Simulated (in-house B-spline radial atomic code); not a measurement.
**Ts³⁺: a test of the first knot**

Aim: see how the result and the number of iterations for Ts³⁺ depend on the first knot.

Method: non-relativistic LDA (Slater, VWN5), spherical fractional occupations, point nucleus, basis-set limit. Code: in-house B-spline radial atomic code version 1.

**1. What is computed**

- element: tennessine (Z = 117)
- charge: +3
- electrons: 114
- configuration: [Rn] 5f14 6d10 7s2 7p2
- Hamiltonian: non-relativistic
- nucleus: point

Outer shells as boxes (Hund's rule):

[Rn] 5f14 6d10 7s2 7p2
```
[Rn] core
5f [↑↓][↑↓][↑↓][↑↓][↑↓][↑↓][↑↓]
6d [↑↓][↑↓][↑↓][↑↓][↑↓]
7s [↑↓]
7p [↑ ][↑ ][  ]
```

The boxes only draw the filling; these runs are spin-restricted and spherical.

A run counts as converged when the orbital gradient is under the tolerance times 117 hartree (or under the basis's noise floor) and the energy moved by less than 1e-8 hartree times the root of its size. Energy differences under 1e-04 hartree are noise.

**2. Reference run with standard settings**

Settings of the run:

```ini
Z = 117
electrons = 114.0
configuration = [Rn] 5f14 6d10 7s2 7p2
hamiltonian = nr
method = lda,vwn
spin_polarised = False
knot_spacing = 0.22
spline_order = 8
gauss_points = 12
box_radius = 16.22
max_iterations = 70
damping = 0.5
damped_steps = 3
diis_vectors = 10
tolerance = 1e-08
start = Thomas-Fermi
```

Run with:

```bash
$ python run_scf.py task.json out
```

The settings of every run stand in task.json; they run in order.

From the run's result record (rounded, not every field):

```text
{
  "status": "converged",
  "scf [iteration, energy, orbital gradient]": [
    [1, -45366.6156712, 1.38],
    [2, -45372.6691142, 0.782],
    [3, -45390.4699275, 0.084],
    [4, -45390.6851279, 0.0227],
    [5, -45390.6970848, 0.00771],
    [6, -45390.6989961, 0.001],
    [7, -45390.6990072, 0.000408],
    [8, -45390.6990141, 2.76e-05],
    [9, -45390.6990142, 1.41e-06],
    [10, -45390.6990142, 3.83e-08]
  ],
  "energy [hartree]": {"total": -45390.6990142, "kinetic": 45381.1892854, "nuclear": -107326.021078, "coulomb": 17182.645891, "xc": -628.513112939},
  "orbitals [hartree, bohr; first row names the columns]": [
    ["name", "occ", "eps", "<r>"],
    ["1s", 2.0, -6079.7791, 0.012908],
    ["2s", 2.0, -1109.015, 0.053562],
    ["2p", 6.0, -1081.4835, 0.045039],
    ["3s", 2.0, -304.72441, 0.13099],
    ["3p", 6.0, -290.48723, 0.12351],
    ["3d", 10.0, -263.77375, 0.10606],
    ["4s", 2.0, -89.50566, 0.26862],
    ["4p", 6.0, -82.387543, 0.26512],
    ["4d", 10.0, -68.956639, 0.2556],
    ["5s", 2.0, -24.160878, 0.51781],
    ["5p", 6.0, -20.961443, 0.52761],
    ["4f", 14.0, -49.973601, 0.23364],
    ["5d", 10.0, -15.093105, 0.55],
    ["6s", 2.0, -5.5120843, 1.0385],
    ["6p", 6.0, -4.3515087, 1.105],
    ["5f", 14.0, -7.4209944, 0.6024],
    ["6d", 10.0, -2.4274598, 1.3036],
    ["7s", 2.0, -1.3847721, 2.2876],
    ["7p", 2.0, -1.0813047, 2.5674]
  ],
  "sum_r [bohr^k]": {"-1": 917.3164, "1": 60.01024, "2": 70.18251},
  "density_at_nucleus [bohr^-3]": 1164061.0,
  "mass_velocity [hartree]": -16421.27,
  "darwin [hartree]": 11392.32
}
```

It took 0.31 s on 1 thread, shared host.

**3. First knot 8.55e-07**

The settings differ from step 2 so:

```diff
@@ -10,2 +10,3 @@
 box_radius = 16.22
+first_knot = 8.55e-07
 max_iterations = 70
```

Results of the run:

```text
{
  "status": "converged",
  "scf [iteration, energy, orbital gradient]": [
    [1, -45366.6173587, 1.39],
    [2, -45372.6696317, 0.821],
    [3, -45390.4699769, 0.0791],
    [4, -45390.6851312, 0.0241],
    [5, -45390.6970837, 0.00757],
    [6, -45390.6989943, 0.00101],
    [7, -45390.6990054, 0.000395],
    [8, -45390.6990123, 2.92e-05],
    [9, -45390.6990124, 1.42e-06]
  ],
  "energy [hartree]": {"total": -45390.6990124, "kinetic": 45381.1897904, "nuclear": -107326.022607, "coulomb": 17182.6469349, "xc": -628.513130263},
  "orbitals [hartree, bohr; first row names the columns]": [
    ["name", "occ", "eps", "<r>"],
    ["1s", 2.0, -6079.7791, 0.012908],
    ["2s", 2.0, -1109.0149, 0.053562],
    ["2p", 6.0, -1081.4835, 0.045039],
    ["3s", 2.0, -304.7244, 0.13099],
    ["3p", 6.0, -290.48722, 0.12351],
    ["3d", 10.0, -263.77374, 0.10606],
    ["4s", 2.0, -89.505649, 0.26862],
    ["4p", 6.0, -82.387532, 0.26512],
    ["4d", 10.0, -68.956629, 0.2556],
    ["5s", 2.0, -24.160869, 0.51781],
    ["5p", 6.0, -20.961434, 0.52761],
    ["4f", 14.0, -49.97359, 0.23364],
    ["5d", 10.0, -15.093097, 0.55],
    ["6s", 2.0, -5.5120786, 1.0385],
    ["6p", 6.0, -4.3515034, 1.105],
    ["5f", 14.0, -7.4209862, 0.6024],
    ["6d", 10.0, -2.4274552, 1.3036],
    ["7s", 2.0, -1.3847701, 2.2876],
    ["7p", 2.0, -1.081303, 2.5674]
  ],
  "sum_r [bohr^k]": {"-1": 917.3164, "1": 60.01022, "2": 70.1824},
  "energy_minus_base [hartree]": 1.79267226e-06
}
```

Wall time 0.17 s (1 thread, shared host).

energy_minus_base is the energy less that of the reference run.

**4. First knot 8.55e-06**

The settings differ from step 3 so:

```diff
@@ -10,3 +10,3 @@
 box_radius = 16.22
-first_knot = 8.55e-07
+first_knot = 8.55e-06
 max_iterations = 70
```

Results of the run:

```text
{
  "status": "converged",
  "scf [iteration, energy, orbital gradient]": [
    [1, -45366.6157508, 1.35],
    [2, -45372.669171, 0.788],
    [3, -45390.4699302, 0.0846],
    [4, -45390.685127, 0.0247],
    [5, -45390.6970836, 0.00754],
    [6, -45390.6989949, 0.000992],
    [7, -45390.699006, 0.000417],
    [8, -45390.6990129, 3.05e-05],
    [9, -45390.6990129, 1.52e-06]
  ],
  "energy [hartree]": {"total": -45390.6990129, "kinetic": 45381.1896936, "nuclear": -107326.022428, "coulomb": 17182.646852, "xc": -628.513130491},
  "orbitals [hartree, bohr; first row names the columns]": [
    ["name", "occ", "eps", "<r>"],
    ["1s", 2.0, -6079.7791, 0.012908],
    ["2s", 2.0, -1109.015, 0.053562],
    ["2p", 6.0, -1081.4835, 0.045039],
    ["3s", 2.0, -304.7244, 0.13099],
    ["3p", 6.0, -290.48722, 0.12351],
    ["3d", 10.0, -263.77374, 0.10606],
    ["4s", 2.0, -89.505651, 0.26862],
    ["4p", 6.0, -82.387533, 0.26512],
    ["4d", 10.0, -68.95663, 0.2556],
    ["5s", 2.0, -24.16087, 0.51781],
    ["5p", 6.0, -20.961435, 0.52761],
    ["4f", 14.0, -49.973591, 0.23364],
    ["5d", 10.0, -15.093097, 0.55],
    ["6s", 2.0, -5.5120786, 1.0385],
    ["6p", 6.0, -4.3515033, 1.105],
    ["5f", 14.0, -7.4209866, 0.6024],
    ["6d", 10.0, -2.4274552, 1.3036],
    ["7s", 2.0, -1.3847701, 2.2876],
    ["7p", 2.0, -1.0813031, 2.5674]
  ],
  "sum_r [bohr^k]": {"-1": 917.3164, "1": 60.01022, "2": 70.1824},
  "energy_minus_base [hartree]": 1.22526399e-06
}
```

Run time: 0.14 s. Hardware: 1 thread, shared host.

**5. First knot 8.55e-05**

The settings differ from step 4 so:

```diff
@@ -10,3 +10,3 @@
 box_radius = 16.22
-first_knot = 8.55e-06
+first_knot = 8.55e-05
 max_iterations = 70
```

Results of the run:

```text
{
  "status": "converged",
  "scf [iteration, energy, orbital gradient]": [
    [1, -45366.6165973, 1.39],
    [2, -45372.669464, 0.821],
    [3, -45390.4699546, 0.0787],
    [4, -45390.6851283, 0.0246],
    [5, -45390.6970827, 0.00746],
    [6, -45390.6989936, 0.00101],
    [7, -45390.6990047, 0.000402],
    [8, -45390.6990117, 3e-05],
    [9, -45390.6990117, 1.46e-06]
  ],
  "energy [hartree]": {"total": -45390.6990117, "kinetic": 45381.1897843, "nuclear": -107326.022598, "coulomb": 17182.6469318, "xc": -628.513130006},
  "orbitals [hartree, bohr; first row names the columns]": [
    ["name", "occ", "eps", "<r>"],
    ["1s", 2.0, -6079.7791, 0.012908],
    ["2s", 2.0, -1109.0149, 0.053562],
    ["2p", 6.0, -1081.4835, 0.045039],
    ["3s", 2.0, -304.7244, 0.13099],
    ["3p", 6.0, -290.48722, 0.12351],
    ["3d", 10.0, -263.77374, 0.10606],
    ["4s", 2.0, -89.50565, 0.26862],
    ["4p", 6.0, -82.387532, 0.26512],
    ["4d", 10.0, -68.956629, 0.2556],
    ["5s", 2.0, -24.160869, 0.51781],
    ["5p", 6.0, -20.961434, 0.52761],
    ["4f", 14.0, -49.97359, 0.23364],
    ["5d", 10.0, -15.093096, 0.55],
    ["6s", 2.0, -5.5120787, 1.0385],
    ["6p", 6.0, -4.3515034, 1.105],
    ["5f", 14.0, -7.4209862, 0.6024],
    ["6d", 10.0, -2.4274552, 1.3036],
    ["7s", 2.0, -1.3847701, 2.2876],
    ["7p", 2.0, -1.081303, 2.5674]
  ],
  "sum_r [bohr^k]": {"-1": 917.3164, "1": 60.01022, "2": 70.1824},
  "energy_minus_base [hartree]": 2.48620927e-06
}
```

Wall time 0.12 s (1 thread, shared host).

**6. First knot 0.000855**

The settings differ from step 5 so:

```diff
@@ -10,3 +10,3 @@
 box_radius = 16.22
-first_knot = 8.55e-05
+first_knot = 0.000855
 max_iterations = 70
```

Results of the run:

```text
{
  "status": "converged",
  "scf [iteration, energy, orbital gradient]": [
    [1, -45366.6167062, 1.36],
    [2, -45372.669439, 0.787],
    [3, -45390.4699574, 0.0849],
    [4, -45390.6851302, 0.0243],
    [5, -45390.6970846, 0.00757],
    [6, -45390.6989955, 0.000991],
    [7, -45390.6990066, 0.000413],
    [8, -45390.6990136, 2.98e-05],
    [9, -45390.6990136, 1.49e-06],
    [10, -45390.6990136, 3.86e-08]
  ],
  "energy [hartree]": {"total": -45390.6990136, "kinetic": 45381.1892389, "nuclear": -107326.020994, "coulomb": 17182.6458541, "xc": -628.513112744},
  "orbitals [hartree, bohr; first row names the columns]": [
    ["name", "occ", "eps", "<r>"],
    ["1s", 2.0, -6079.7791, 0.012908],
    ["2s", 2.0, -1109.015, 0.053562],
    ["2p", 6.0, -1081.4835, 0.045039],
    ["3s", 2.0, -304.72441, 0.13099],
    ["3p", 6.0, -290.48723, 0.12351],
    ["3d", 10.0, -263.77375, 0.10606],
    ["4s", 2.0, -89.50566, 0.26862],
    ["4p", 6.0, -82.387543, 0.26512],
    ["4d", 10.0, -68.95664, 0.2556],
    ["5s", 2.0, -24.160878, 0.51781],
    ["5p", 6.0, -20.961443, 0.52761],
    ["4f", 14.0, -49.973601, 0.23364],
    ["5d", 10.0, -15.093105, 0.55],
    ["6s", 2.0, -5.5120843, 1.0385],
    ["6p", 6.0, -4.3515087, 1.105],
    ["5f", 14.0, -7.4209945, 0.6024],
    ["6d", 10.0, -2.4274598, 1.3036],
    ["7s", 2.0, -1.3847721, 2.2876],
    ["7p", 2.0, -1.0813047, 2.5674]
  ],
  "sum_r [bohr^k]": {"-1": 917.3164, "1": 60.01024, "2": 70.18251},
  "energy_minus_base [hartree]": 5.88006515e-07
}
```

Run time: 0.11 s. Hardware: 1 thread, shared host.

**7. First knot 0.00256**

The settings differ from step 6 so:

```diff
@@ -10,3 +10,3 @@
 box_radius = 16.22
-first_knot = 0.000855
+first_knot = 0.00256
 max_iterations = 70
```

Results of the run:

```text
{
  "status": "converged",
  "scf [iteration, energy, orbital gradient]": [
    [1, -45366.6166149, 1.39],
    [2, -45372.6694104, 0.787],
    [3, -45390.4699547, 0.0849],
    [4, -45390.68513, 0.0242],
    [5, -45390.6970847, 0.00759],
    [6, -45390.6989957, 0.000994],
    [7, -45390.6990068, 0.000412],
    [8, -45390.6990137, 2.97e-05],
    [9, -45390.6990137, 1.48e-06],
    [10, -45390.6990137, 3.85e-08]
  ],
  "energy [hartree]": {"total": -45390.6990137, "kinetic": 45381.1892422, "nuclear": -107326.021, "coulomb": 17182.6458565, "xc": -628.513112788},
  "orbitals [hartree, bohr; first row names the columns]": [
    ["name", "occ", "eps", "<r>"],
    ["1s", 2.0, -6079.7791, 0.012908],
    ["2s", 2.0, -1109.015, 0.053562],
    ["2p", 6.0, -1081.4835, 0.045039],
    ["3s", 2.0, -304.72441, 0.13099],
    ["3p", 6.0, -290.48723, 0.12351],
    ["3d", 10.0, -263.77375, 0.10606],
    ["4s", 2.0, -89.50566, 0.26862],
    ["4p", 6.0, -82.387543, 0.26512],
    ["4d", 10.0, -68.95664, 0.2556],
    ["5s", 2.0, -24.160878, 0.51781],
    ["5p", 6.0, -20.961443, 0.52761],
    ["4f", 14.0, -49.973601, 0.23364],
    ["5d", 10.0, -15.093105, 0.55],
    ["6s", 2.0, -5.5120843, 1.0385],
    ["6p", 6.0, -4.3515087, 1.105],
    ["5f", 14.0, -7.4209945, 0.6024],
    ["6d", 10.0, -2.4274598, 1.3036],
    ["7s", 2.0, -1.3847721, 2.2876],
    ["7p", 2.0, -1.0813047, 2.5674]
  ],
  "sum_r [bohr^k]": {"-1": 917.3164, "1": 60.01024, "2": 70.18251},
  "energy_minus_base [hartree]": 4.67895006e-07
}
```

Wall time 0.11 s (1 thread, shared host).

**8. First knot 0.00855**

The settings differ from step 7 so:

```diff
@@ -10,3 +10,3 @@
 box_radius = 16.22
-first_knot = 0.00256
+first_knot = 0.00855
 max_iterations = 70
```

Results of the run:

```text
{
  "status": "converged",
  "scf [iteration, energy, orbital gradient]": [
    [1, -45366.6186462, 2.08],
    [2, -45372.6700367, 0.816],
    [3, -45390.4700142, 0.0781],
    [4, -45390.6851337, 0.0249],
    [5, -45390.6970829, 0.00746],
    [6, -45390.6989931, 0.00101],
    [7, -45390.6990042, 0.000408],
    [8, -45390.6990111, 3.06e-05],
    [9, -45390.6990111, 1.49e-06],
    [10, -45390.6990111, 4.14e-08]
  ],
  "energy [hartree]": {"total": -45390.6990111, "kinetic": 45381.189304, "nuclear": -107326.021118, "coulomb": 17182.6459144, "xc": -628.513111771},
  "orbitals [hartree, bohr; first row names the columns]": [
    ["name", "occ", "eps", "<r>"],
    ["1s", 2.0, -6079.7791, 0.012908],
    ["2s", 2.0, -1109.015, 0.053562],
    ["2p", 6.0, -1081.4835, 0.045039],
    ["3s", 2.0, -304.72441, 0.13099],
    ["3p", 6.0, -290.48723, 0.12351],
    ["3d", 10.0, -263.77375, 0.10606],
    ["4s", 2.0, -89.50566, 0.26862],
    ["4p", 6.0, -82.387542, 0.26512],
    ["4d", 10.0, -68.956639, 0.2556],
    ["5s", 2.0, -24.160877, 0.51781],
    ["5p", 6.0, -20.961442, 0.52761],
    ["4f", 14.0, -49.9736, 0.23364],
    ["5d", 10.0, -15.093105, 0.55],
    ["6s", 2.0, -5.5120844, 1.0385],
    ["6p", 6.0, -4.3515088, 1.105],
    ["5f", 14.0, -7.420994, 0.6024],
    ["6d", 10.0, -2.4274598, 1.3036],
    ["7s", 2.0, -1.3847721, 2.2876],
    ["7p", 2.0, -1.0813047, 2.5674]
  ],
  "sum_r [bohr^k]": {"-1": 917.3164, "1": 60.01024, "2": 70.18251},
  "energy_minus_base [hartree]": 3.04511195e-06
}
```

Run time: 0.09 s. Hardware: 1 thread, shared host.

**9. First knot 0.0256**

The settings differ from step 8 so:

```diff
@@ -10,3 +10,3 @@
 box_radius = 16.22
-first_knot = 0.00855
+first_knot = 0.0256
 max_iterations = 70
```

Results of the run:

```text
{
  "status": "converged",
  "scf [iteration, energy, orbital gradient]": [
    [1, -45366.5935865, 4.97],
    [2, -45372.6441024, 0.814],
    [3, -45390.4437619, 0.0779],
    [4, -45390.6588517, 0.025],
    [5, -45390.6707983, 0.00748],
    [6, -45390.672708, 0.001],
    [7, -45390.6727191, 0.000409],
    [8, -45390.672726, 3.07e-05],
    [9, -45390.672726, 1.5e-06],
    [10, -45390.672726, 4.15e-08]
  ],
  "energy [hartree]": {"total": -45390.672726, "kinetic": 45380.8746224, "nuclear": -107325.681668, "coulomb": 17182.6493144, "xc": -628.51499522},
  "orbitals [hartree, bohr; first row names the columns]": [
    ["name", "occ", "eps", "<r>"],
    ["1s", 2.0, -6079.7648, 0.012908],
    ["2s", 2.0, -1109.0148, 0.053562],
    ["2p", 6.0, -1081.4835, 0.045039],
    ["3s", 2.0, -304.72437, 0.13099],
    ["3p", 6.0, -290.48724, 0.12351],
    ["3d", 10.0, -263.77375, 0.10606],
    ["4s", 2.0, -89.505649, 0.26862],
    ["4p", 6.0, -82.387544, 0.26512],
    ["4d", 10.0, -68.956639, 0.2556],
    ["5s", 2.0, -24.160874, 0.51781],
    ["5p", 6.0, -20.961443, 0.52761],
    ["4f", 14.0, -49.973601, 0.23364],
    ["5d", 10.0, -15.093105, 0.55],
    ["6s", 2.0, -5.5120836, 1.0385],
    ["6p", 6.0, -4.351509, 1.105],
    ["5f", 14.0, -7.4209941, 0.6024],
    ["6d", 10.0, -2.4274599, 1.3036],
    ["7s", 2.0, -1.384772, 2.2876],
    ["7p", 2.0, -1.0813047, 2.5674]
  ],
  "sum_r [bohr^k]": {"-1": 917.3135, "1": 60.01024, "2": 70.18251},
  "energy_minus_base [hartree]": 0.0262881111
}
```

It took 0.09 s on 1 thread, shared host.

**10. What each setting did**

| run | outcome | iterations | energy less the reference (hartree) |
| --- | --- | --- | --- |
| reference | converged | 10 | 0 |
| first knot 8.55e-07 | converged | 9 | below noise |
| first knot 8.55e-06 | converged | 9 | below noise |
| first knot 8.55e-05 | converged | 9 | below noise |
| first knot 0.000855 | converged | 10 | below noise |
| first knot 0.00256 | converged | 10 | below noise |
| first knot 0.00855 | converged | 10 | below noise |
| first knot 0.0256 | converged | 10 | +0.0263 |

**Reading.** Of 7 changed inputs, 6 gave the reference energy within 1e-04 hartree and 1 converged to another value. The worst converged miss is +0.0263 hartree (first knot 0.0256): the first knot lies too far out to describe the region near the nucleus.
